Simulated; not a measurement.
**TiO2 (R-3m): comparison of functionals at one structure from a Python script**

How far apart do the functionals lie for TiO2 (R-3m) at one structure? Aim: a comparison of functionals at one structure, for TiO2 (R-3m), run from a script.

Computed with an electronic-structure code through its Python package. The levels of theory stand in the script.

### 1 Starting point

The structure is trigonal, space group R-3m (No. 166). Conventional cell: a = 2.995 Å, b = 2.995 Å, c = 20.945 Å, α = 90.00°, β = 90.00°, γ = 120.00°. Ti (site symmetry -3m) has 6 O at 1.98 Å as nearest neighbours. O (site symmetry 3m) has 3 Ti at 1.98 Å as nearest neighbours.

The script reads tio2.cif:

```cif
data_TiO2
_cell_length_a 7.192447
_cell_length_b 7.192447
_cell_length_c 7.192447
_cell_angle_alpha 24.03156
_cell_angle_beta 24.03156
_cell_angle_gamma 24.03156
_symmetry_space_group_name_H-M 'P 1'
_symmetry_Int_Tables_number 1
loop_
_symmetry_equiv_pos_as_xyz
'x, y, z'
loop_
_atom_site_label
_atom_site_type_symbol
_atom_site_fract_x
_atom_site_fract_y
_atom_site_fract_z
Ti1 Ti    0.000000    0.000000    0.000000
O2 O    0.620467    0.620467    0.620467
O3 O    0.379533    0.379533    0.379533
```

### 2 The code

xc_tio2.py

```python
'''Functional comparison for TiO2 (totals differ with the potentials too).'''

import dft as az
from ase.io import read

atoms = read('tio2.cif')
system = az.Crystal.from_ase(atoms)

model = (
    system.calculation()
    .occupations(az.OccupationsMethod.FIXED)
    .kpoints(8)
    .pseudopotentials('paw')
    .stress()
    .band_table()
)

rows = []
for value in ['pbesol', 'lda', 'blyp']:
    data = model.functional(value).run(threads=1, backend='cpu').report
    rows.append((value, data['free_energy_ev'] / len(data['lattice']['sites']), data['n_iterations'], sum(data['stress_gpa'][i][i] for i in range(3)) / 3, data['gap_by_band_count_ev'], data['n_kpoints']))

print('  functional   F/atom (eV)    iterations       P (GPa)  gap by band count (eV)      k-points')
for row in rows:
    print(f'{str(row[0]):>12s}  {row[1]:12.5f}  {row[2]:12d}  {row[3]:12.3f}  {row[4]:22.3f}  {row[5]:12d}')
```

### 3 The run

Command:

```sh
$ python xc_tio2.py
```

What it wrote:

```text
DeckWarning: basis.ecutwfc = 420 eV, auto-derived from the records' recommended cutoffs: set by Ti (normal level)
  functional   F/atom (eV)    iterations       P (GPa)  gap by band count (eV)      k-points
      pbesol   -1199.79621             7        -4.303                   2.683            65
         lda   -1188.19375             7        -7.581                   2.635            65
        blyp   -1216.25349             7         2.216                   2.695            65
```

(Warnings from the package without file and line.)

It took 7.1 s on 1 thread of Intel Xeon Platinum 8488C (Sapphire Rapids), shared host; peak memory 0.5 GiB.

### 4 Run by run

The 3 runs, in the order started:

| run | functional | energy (eV/atom) | pressure (GPa) | gap on the mesh (eV) | SCF cycles | CPU time (s) |
| --- | --- | --- | --- | --- | --- | --- |
| 1 | pbesol | -1199.7962 | -4.30 | 2.68 | 7 | 2 |
| 2 | lda | -1188.1938 | -7.58 | 2.64 | 7 | 2 |
| 3 | blyp | -1216.2535 | 2.22 | 2.69 | 7 | 2 |

Totals hang on method, basis and potentials, so only like runs compare.

### 5 Results

| quantity | value |
| --- | --- |
| runs compared | 3 |
| pressure at this cell | -7.6 (lda) to 2.2 GPa (blyp) |
| gap on the mesh | 2.64 (lda) to 2.69 eV (blyp) |

From lowest to highest: LDA (-7.6 GPa), PBEsol (-4.3 GPa) and BLYP (2.2 GPa). At a fixed cell a lower pressure usually means a smaller equilibrium volume, so LDA prefers the smallest cell and BLYP the largest. Gaps by band count in the reports: PBEsol 2.68 eV, LDA 2.64 eV and BLYP 2.69 eV. No spin polarisation was allowed. Pressure is positive in compression. The structure comes from a database of computed cells and needn't be a stable or known phase. Levels are Kohn-Sham eigenvalues on this mesh. Total energies of different functionals can't be compared; pressures, moments and gaps at this one structure can.
